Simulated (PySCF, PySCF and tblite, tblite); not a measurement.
# C₅H₇F₃O₂: conformers and averaged spectra, part 3 of 3

PySCF and tblite. Atoms count from 0. Earlier steps stand in the parts before.

## 14. Couplings, conformer 2: B3LYP/pcJ-1+pcSseg-1

What the job is given:

```
{"job": {"xc": "B3LYP", "basis": {"default": "pcSseg-1", "H": "pcJ-1", "F": "pcJ-1"}, "nuclei": ["H", "F", "P", "Si", "B"], "kind": "j"}, "charge": 0, "multiplicity": 1}
F      1.758531    -0.083110     1.355404
C      1.791339    -0.504905     0.097173
F      2.761684     0.175475    -0.530220
F      2.162606    -1.793121     0.112417
C      0.471566    -0.339045    -0.630269
C     -0.657102    -1.153118     0.004574
O     -1.111038    -0.556893     1.188384
C     -1.507361     0.759276     0.982144
O     -0.474112     1.567436     0.522892
C      0.026995     1.122553    -0.707486
H      0.657318    -0.714304    -1.649303
H     -1.484098    -1.229274    -0.731750
H     -0.327540    -2.171706     0.250510
H     -1.834045     1.160478     1.950041
H     -2.353433     0.784741     0.254238
H     -0.750181     1.206498    -1.495289
H      0.861872     1.781050    -0.983371
```

What it wrote:

```text
coarse grid: 15200 points
cycle   1  E = -644.3586061736  dE =  1.730e+00  |g| = 1.180e+00  |ddm| = 3.365e+00
cycle   2  E = -644.0478414016  dE =  3.108e-01  |g| = 1.847e+00  |ddm| = 2.030e+00
cycle   3  E = -644.5844742728  dE = -5.366e-01  |g| = 1.052e-01  |ddm| = 1.390e+00
cycle   4  E = -644.5860522302  dE = -1.578e-03  |g| = 5.818e-02  |ddm| = 1.216e-01
cycle   5  E = -644.5867558192  dE = -7.036e-04  |g| = 1.150e-02  |ddm| = 5.085e-02
cycle   6  E = -644.5867750201  dE = -1.920e-05  |g| = 3.907e-03  |ddm| = 8.682e-03
cycle   7  E = -644.5867773913  dE = -2.371e-06  |g| = 5.885e-04  |ddm| = 2.731e-03
final grid: 150872 points
cycle   8  E = -644.6911525543  dE = -1.521e-04  |g| = 8.708e-03  |ddm| = 2.565e-02
cycle   9  E = -644.6911378886  dE =  1.467e-05  |g| = 1.279e-02  |ddm| = 1.293e-02
cycle  10  E = -644.6911655480  dE = -2.766e-05  |g| = 7.458e-04  |ddm| = 7.773e-03
cycle  11  E = -644.6911656288  dE = -8.078e-08  |g| = 4.141e-04  |ddm| = 1.136e-03
cycle  12  E = -644.6911656646  dE = -3.586e-08  |g| = 6.101e-05  |ddm| = 4.120e-04
cycle  13  E = -644.6911656652  dE = -5.148e-10  |g| = 2.492e-05  |ddm| = 4.842e-05
converged SCF energy = -644.6911656652

Indirect spin-spin couplings (Hz)
  i      j    bonds     total        FC       PSO       DSO        SD
  0 F    2 F    2     56.181    38.378   -31.002    -0.081    48.886
  0 F    3 F    2     56.052    37.992   -30.725    -0.083    48.868
  0 F   10 H    3     21.729    22.686     0.832    -1.882     0.093
  0 F   11 H    4     -0.427    -0.172     1.248    -1.377    -0.126
  0 F   12 H    4      0.380    -0.017     0.392     0.172    -0.167
  0 F   13 H    6     -0.183     0.090    -0.303    -0.016     0.047
  0 F   14 H    6      1.350     1.742     0.762    -1.104    -0.051
  0 F   15 H    4     -0.607    -0.351     1.249    -1.375    -0.129
  0 F   16 H    4      0.370    -0.038     0.346     0.231    -0.169
  2 F    3 F    2     72.723    45.280   -21.619    -0.181    49.243
  2 F   10 H    3      2.699     2.496     0.166     0.595    -0.558
  2 F   11 H    4      5.940     5.774     1.294    -1.267     0.139
  2 F   12 H    4     -2.029    -1.351     0.604    -1.225    -0.057
  2 F   16 H    4      0.910     1.126    -1.765     1.813    -0.265
  3 F   10 H    3      2.238     1.993     0.222     0.556    -0.533
  3 F   12 H    4      0.910     1.148    -1.803     1.826    -0.261
  3 F   15 H    4      6.074     5.914     1.295    -1.276     0.141
  3 F   16 H    4     -2.043    -1.350     0.596    -1.237    -0.052
 10 H   11 H    3      4.168     3.999    -0.683     0.852         -
 10 H   12 H    3      1.158     1.153     0.005    -0.000         -
 10 H   13 H    5      0.686     1.015     1.578    -1.907         -
 10 H   15 H    3      4.187     4.019    -0.684     0.852         -
 10 H   16 H    3      1.141     1.138     0.011    -0.007         -
 11 H   12 H    2    -13.737   -13.705     1.356    -1.388         -
 11 H   13 H    4     -0.923    -0.605     1.423    -1.740         -
 11 H   14 H    4      0.378     0.097    -1.723     2.003         -
 11 H   16 H    4     -0.565    -0.337     1.214    -1.441         -
 12 H   13 H    4      0.391     0.676     1.653    -1.938         -
 12 H   14 H    4     -0.836    -0.555     1.336    -1.617         -
 12 H   15 H    4     -0.568    -0.340     1.213    -1.440         -
 12 H   16 H    4      2.522     2.783     1.534    -1.795         -
 13 H   14 H    2     -8.030    -7.945     1.618    -1.703         -
 13 H   15 H    4     -0.929    -0.612     1.423    -1.740         -
 13 H   16 H    4      0.374     0.658     1.652    -1.936         -
 14 H   15 H    4      0.381     0.104    -1.711     1.988         -
 14 H   16 H    4     -0.841    -0.560     1.339    -1.620         -
 15 H   16 H    2    -13.727   -13.696     1.356    -1.388         -
```

Wall time 69 s (1 thread of Arm Neoverse V2, shared host); peak memory 1.2 GiB.

In short: HOMO -7.86 eV, LUMO 0.71 eV; dipole 3.35 D.

## 15. Couplings, conformer 3: B3LYP/pcJ-1+pcSseg-1

What the job is given:

```
{"job": {"xc": "B3LYP", "basis": {"default": "pcSseg-1", "H": "pcJ-1", "F": "pcJ-1"}, "nuclei": ["H", "F", "P", "Si", "B"], "kind": "j"}, "charge": 0, "multiplicity": 1}
F     -2.651023    -1.225276    -0.144631
C     -1.970815    -0.101693     0.107429
F     -2.714860     0.925386    -0.325163
F     -1.868309     0.011449     1.434685
C     -0.621527    -0.112093    -0.568316
C      0.126751     1.211570    -0.343895
O      1.501475     0.983518    -0.509155
C      2.029685     0.192291     0.513990
O      1.111883    -0.750519     0.976122
C      0.290194    -1.238362    -0.049669
H     -0.819656    -0.262651    -1.640575
H     -0.169593     1.973056    -1.076155
H     -0.094825     1.602264     0.667175
H      2.310272     0.798930     1.396621
H      2.932690    -0.288861     0.089708
H      0.893237    -1.635585    -0.886773
H     -0.292575    -2.071393     0.367030
```

What it wrote:

```text
coarse grid: 15200 points
cycle   1  E = -644.3541391597  dE =  1.705e+00  |g| = 1.176e+00  |ddm| = 3.376e+00
cycle   2  E = -644.0539147828  dE =  3.002e-01  |g| = 1.831e+00  |ddm| = 1.869e+00
cycle   3  E = -644.5768580024  dE = -5.229e-01  |g| = 9.533e-02  |ddm| = 1.246e+00
cycle   4  E = -644.5781693048  dE = -1.311e-03  |g| = 5.079e-02  |ddm| = 1.076e-01
cycle   5  E = -644.5787292230  dE = -5.599e-04  |g| = 1.056e-02  |ddm| = 4.685e-02
cycle   6  E = -644.5787493674  dE = -2.014e-05  |g| = 2.777e-03  |ddm| = 8.925e-03
cycle   7  E = -644.5787505610  dE = -1.194e-06  |g| = 7.712e-04  |ddm| = 2.190e-03
final grid: 150872 points
cycle   8  E = -644.6859571100  dE = -1.567e-04  |g| = 8.841e-03  |ddm| = 2.763e-02
cycle   9  E = -644.6859422702  dE =  1.484e-05  |g| = 1.303e-02  |ddm| = 1.283e-02
cycle  10  E = -644.6859702085  dE = -2.794e-05  |g| = 7.192e-04  |ddm| = 7.735e-03
cycle  11  E = -644.6859702815  dE = -7.304e-08  |g| = 4.043e-04  |ddm| = 1.011e-03
cycle  12  E = -644.6859703160  dE = -3.452e-08  |g| = 5.643e-05  |ddm| = 3.911e-04
cycle  13  E = -644.6859703165  dE = -4.588e-10  |g| = 2.240e-05  |ddm| = 5.325e-05
converged SCF energy = -644.6859703165

Indirect spin-spin couplings (Hz)
  i      j    bonds     total        FC       PSO       DSO        SD
  0 F    2 F    2     72.206    40.640   -18.734    -0.244    50.544
  0 F    3 F    2     57.397    39.984   -30.862    -0.152    48.428
  0 F   10 H    3      4.601     4.429     0.105     0.571    -0.504
  0 F   11 H    4     -0.727    -0.386     0.900    -1.153    -0.088
  0 F   12 H    4     -1.766    -1.089     0.595    -1.249    -0.024
  0 F   14 H    6     -0.223    -0.103     0.887    -0.983    -0.024
  0 F   16 H    4      1.190     1.109    -1.306     1.715    -0.329
  2 F    3 F    2     58.404    36.549   -27.697    -0.150    49.702
  2 F   10 H    3      1.254     1.014     0.273     0.424    -0.457
  2 F   11 H    4      0.408     0.692    -1.207     1.039    -0.115
  2 F   12 H    4      0.476     0.131    -0.177     0.785    -0.263
  2 F   13 H    6     -0.159    -0.073     0.734    -0.772    -0.047
  2 F   14 H    6     -0.243    -0.127     1.022    -1.133    -0.005
  2 F   15 H    4      4.914     4.697     1.345    -1.248     0.120
  2 F   16 H    4     -2.321    -1.515     0.513    -1.292    -0.027
  3 F   10 H    3     21.440    22.262     1.023    -1.902     0.058
  3 F   11 H    4      0.372     0.268     1.063    -0.734    -0.225
  3 F   12 H    4      1.135     1.006    -1.611     2.054    -0.314
  3 F   13 H    6     -0.150     0.004    -0.168     0.006     0.007
  3 F   14 H    6     -0.182     0.068     0.800    -1.023    -0.027
  3 F   15 H    4     -0.982    -0.866     1.314    -1.297    -0.134
  3 F   16 H    4      0.752     0.311    -0.306     0.970    -0.223
 10 H   11 H    3     10.185    10.020    -0.774     0.939         -
 10 H   12 H    3     11.331    11.631     1.726    -2.026         -
 10 H   13 H    5     -0.293     0.004     1.463    -1.760         -
 10 H   15 H    3      8.273     8.041    -1.062     1.294         -
 10 H   16 H    3      1.043     1.138     0.581    -0.676         -
 11 H   12 H    2    -12.794   -12.815     1.217    -1.196         -
 11 H   13 H    4     -0.705    -0.437     1.251    -1.519         -
 11 H   15 H    4     -0.543    -0.332     0.934    -1.145         -
 12 H   13 H    4      1.323     1.169    -1.199     1.354         -
 12 H   14 H    4     -0.964    -0.621     1.596    -1.939         -
 12 H   15 H    4     -0.482    -0.185     1.439    -1.736         -
 12 H   16 H    4     -0.532    -0.312     0.854    -1.074         -
 13 H   14 H    2     -3.899    -3.792     1.708    -1.815         -
 13 H   15 H    4     -0.990    -0.631     1.674    -2.033         -
 14 H   15 H    4      1.193     1.066    -1.066     1.193         -
 14 H   16 H    4     -0.714    -0.453     1.230    -1.490         -
 15 H   16 H    2    -14.005   -14.000     1.302    -1.307         -
```

It took 67 s on 1 thread of Arm Neoverse V2, shared host; peak memory 1.2 GiB.

Key values: HOMO -7.42 eV, LUMO 0.90 eV; dipole 1.64 D.

## 16. The ensemble: properties at PBE0/pcSseg-1

What the job is given:

```
{"job": {"study": "conf", "smiles": "FC(F)(F)C1COCOC1", "search": {"seed": 436, "n_embed": 90, "ff_keep": 14, "window": 4.0, "nmax": 5, "temps": [200, 250, 298.15, 350, 400], "t_ref": 298.15, "order": 0.001, "geom": true}, "level": {"nmr": {"xc": "PBE0", "basis": "pcSseg-1"}, "sp": {"xc": "PBE0", "basis": "def2-SVPD"}, "j": {"xc": "B3LYP", "basis": {"default": "pcSseg-1", "H": "pcJ-1", "F": "pcJ-1"}, "nuclei": ["H", "F", "P", "Si", "B"], "top": 4}}, "kind": "conf"}, "charge": 0, "multiplicity": 1}
F      2.685672     1.104461     0.198107
C      1.974363    -0.016116     0.353949
F      2.709891    -1.029746    -0.114070
F      1.824589    -0.210064     1.671956
C      0.646437     0.072938    -0.352637
C     -0.157738    -1.223009    -0.233940
O     -1.411417    -1.062876    -0.840812
C     -2.115942     0.003558    -0.292634
O     -1.460630     1.218272    -0.462498
C     -0.210314     1.227144     0.171507
H      0.862735     0.253806    -1.417334
H      0.352582    -2.055317    -0.736922
H     -0.272969    -1.486539     0.837617
H     -2.290844    -0.180295     0.793025
H     -3.075078     0.070633    -0.821765
H      0.260491     2.198113    -0.033411
H     -0.328827     1.127063     1.269955
```

What it wrote:

```text
conformer  sym    E(xTB)   E(DFT)   G(298.15 K)  weight  dipole/D
    1     Cs      0.000    0.000    0.000   0.9211    1.039
    2     Cs      2.021    1.370    1.471   0.0769    3.450
    3     C1      4.189    4.425    3.643   0.0020    1.734

mean shielding (ppm) by class
class atoms           200 K      250 K   298.15 K      350 K      400 K
  0 F  0,2,3        264.516    264.384    264.247    264.104    263.977
  1 C  1             54.225     54.185     54.142     54.095     54.048
  2 C  4             144.62    144.607    144.589    144.561    144.524
  3 C  5,9          118.775    118.793    118.819    118.859    118.912
  4 O  6,8          269.938    269.976    270.044    270.173    270.366
  5 C  7             89.633     89.632     89.631     89.631     89.632
  6 H  10            28.991     29.021     29.052     29.084     29.112
  7 H  11,15         27.145      27.16     27.175     27.192     27.208
  8 H  12,16         27.864     27.841     27.817     27.791     27.767
  9 H  13            26.942     26.924     26.905     26.884     26.864
 10 H  14            26.349     26.361     26.373     26.386     26.397
```

The search (ETKDG and KDG, MMFF94s, GFN2-xTB) embedded 90 structures, kept 4 distinct ones after the force field and 3 after xTB; 3 were carried on (window 4.0 kcal/mol at the search's own energies). Energies: PBE0/def2-SVPD with D3(BJ).

Conformer by conformer (298 K):

| no. | group | mirror pair | ΔE xTB | ΔE DFT | ΔG | weight (%) | μ (D) | A, B, C (GHz) |
| --- | --- | --- | --- | --- | --- | --- | --- | --- |
| 1 | Cs | no | 0.00 | 0.00 | 0.00 | 92.1 | 1.04 | 2.64, 0.91, 0.79 |
| 2 | Cs | no | 2.02 | 1.37 | 1.47 | 7.7 | 3.45 | 2.36, 1.11, 0.98 |
| 3 | C1 | yes | 4.19 | 4.42 | 3.64 | 0.2 | 1.73 | 2.63, 0.96, 0.86 |

Energies in kcal/mol. ΔG holds xTB vibrations and rotation, symmetry numbers and mirror pairs.

Weights (%) by temperature:

| no. | 200 K | 250 K | 298 K | 350 K | 400 K |
| --- | --- | --- | --- | --- | --- |
| 1 | 97.3 | 94.8 | 92.1 | 89.1 | 86.3 |
| 2 | 2.7 | 5.2 | 7.7 | 10.3 | 12.6 |
| 3 | 0.0 | 0.1 | 0.2 | 0.5 | 1.1 |

How the weights hang on the way they are made:

| scheme | 1 | 2 | 3 | mean μ (D) |
| --- | --- | --- | --- | --- |
| DFT free energy | 92 | 8 | 0 | 1.23 |
| DFT energy, symmetry counted | 91 | 9 | 0 | 1.26 |
| DFT energy alone | 91 | 9 | 0 | 1.26 |
| xTB energy, symmetry counted | 97 | 3 | 0 | 1.12 |
| xTB free energy | 97 | 3 | 0 | 1.11 |
| lowest conformer only | 100 | 0 | 0 | 1.04 |
| equal weights | 33 | 33 | 33 | 2.07 |
| conformers found from three starts alone | 0 | 98 | 2 | 3.41 |

Shifts against references run at the same level (¹⁷O H2O 334.6, ¹H TMS 31.27, ¹³C TMS 184.4, ¹⁹F CFCl3 177.2 ppm of shielding), by class of atoms, at 298 K:

| atoms | environment | no. 1 | no. 2 | no. 3 | average |
| --- | --- | --- | --- | --- | --- |
| C1 | CF3 carbon | 130.1 | 131.7 | 132.0 | 130.3 |
| C7 | sp3 carbon bearing two oxygens | 94.8 | 94.8 | 94.3 | 94.8 |
| C5, C9 | sp3 CH2 bonded to O | 65.7 | 65.0 | 59.0 | 65.6 |
| C4 | sp3 CH in a ring | 39.8 | 40.2 | 44.3 | 39.8 |
| H14 | hydrogen on an sp3 carbon bearing two oxygens | 4.93 | 4.44 | 4.90 | 4.89 |
| H13 | hydrogen on an sp3 carbon bearing two oxygens | 4.30 | 5.02 | 5.01 | 4.36 |
| H11, H15 | hydrogen on an sp3 CH2 bonded to O | 4.14 | 3.56 | 3.70 | 4.09 |
| H12, H16 | hydrogen on an sp3 CH2 bonded to O | 3.38 | 4.32 | 3.76 | 3.45 |
| H10 | hydrogen on an sp3 CH in a ring | 2.31 | 1.09 | 2.31 | 2.21 |
| F0, F2, F3 | fluorine of a CF3 group | -87.4 | -82.1 | -86.5 | -87.0 |
| O6, O8 | ether oxygen | 64.7 | 63.6 | 35.4 | 64.5 |

Couplings (Hz, B3LYP/pcJ-1+pcSseg-1; one pair named for each class), from conformers that hold 100 % of the weight:

| pair | bonds | no. 1 | no. 2 | no. 3 | average |
| --- | --- | --- | --- | --- | --- |
| F0–F2 | 2 | 64.6 | 61.6 | 62.7 | 64.4 |
| H11–H12 | 2 | -12.7 | -13.7 | -13.4 | -12.8 |
| H13–H14 | 2 | -8.1 | -8.0 | -3.9 | -8.0 |
| H10–H12 | 3 | 11.9 | 1.1 | 6.2 | 11.1 |
| F0–H10 | 3 | 7.8 | 8.9 | 9.1 | 7.8 |
| H10–H11 | 3 | 5.2 | 4.2 | 9.2 | 5.1 |
| H11–H15 | 4 | 2.1 | 0.0 | -0.5 | 2.0 |
| H12–H14 | 4 | -0.9 | -0.8 | -0.8 | -0.9 |
| H11–H13 | 4 | -0.8 | -0.9 | -0.8 | -0.8 |
| H11–H16 | 4 | -0.7 | -0.6 | -0.2 | -0.7 |

Effective distances for nuclear Overhauser effects, ⟨r⁻⁶⟩^(−1/6) over all pairs of two classes (Å): H13···H14 1.81; H11···H12 2.00; H12···H13 2.44; H10···H11 2.45; H10···H12 3.00; H11···H14 3.43; H11···H13 3.59; H12···H14 3.61.

## 17. What came out

This closing draws on all 3 parts.

| quantity | value |
| --- | --- |
| conformers | 3; the first in weight is no. 1 (Cs), 92 % at 298 K |
| root-mean-square dipole | 1.38 D |
| averaged ¹³C shifts (PBE0/pcSseg-1) | 130.3, 94.8, 65.6, 39.8 ppm |
| averaged ¹H shifts (PBE0/pcSseg-1) | 4.89, 4.36, 4.09, 3.45, 2.21 ppm |
| averaged ¹⁹F shifts (PBE0/pcSseg-1) | -87.0 ppm |

In words: At 298 K conformer 1 holds 92 % of the ensemble (97 % at 200 K, 86 % at 400 K). Among conformers over 5 %, H10 differs by 1.22 ppm, while the average moves by 0.12 ppm from 200 to 400 K. Among vicinal couplings, H10–H12 differs most between the conformers listed (11.9 for no. 1, 1.1 for no. 2, 6.2 for no. 3; average 11.1 Hz).
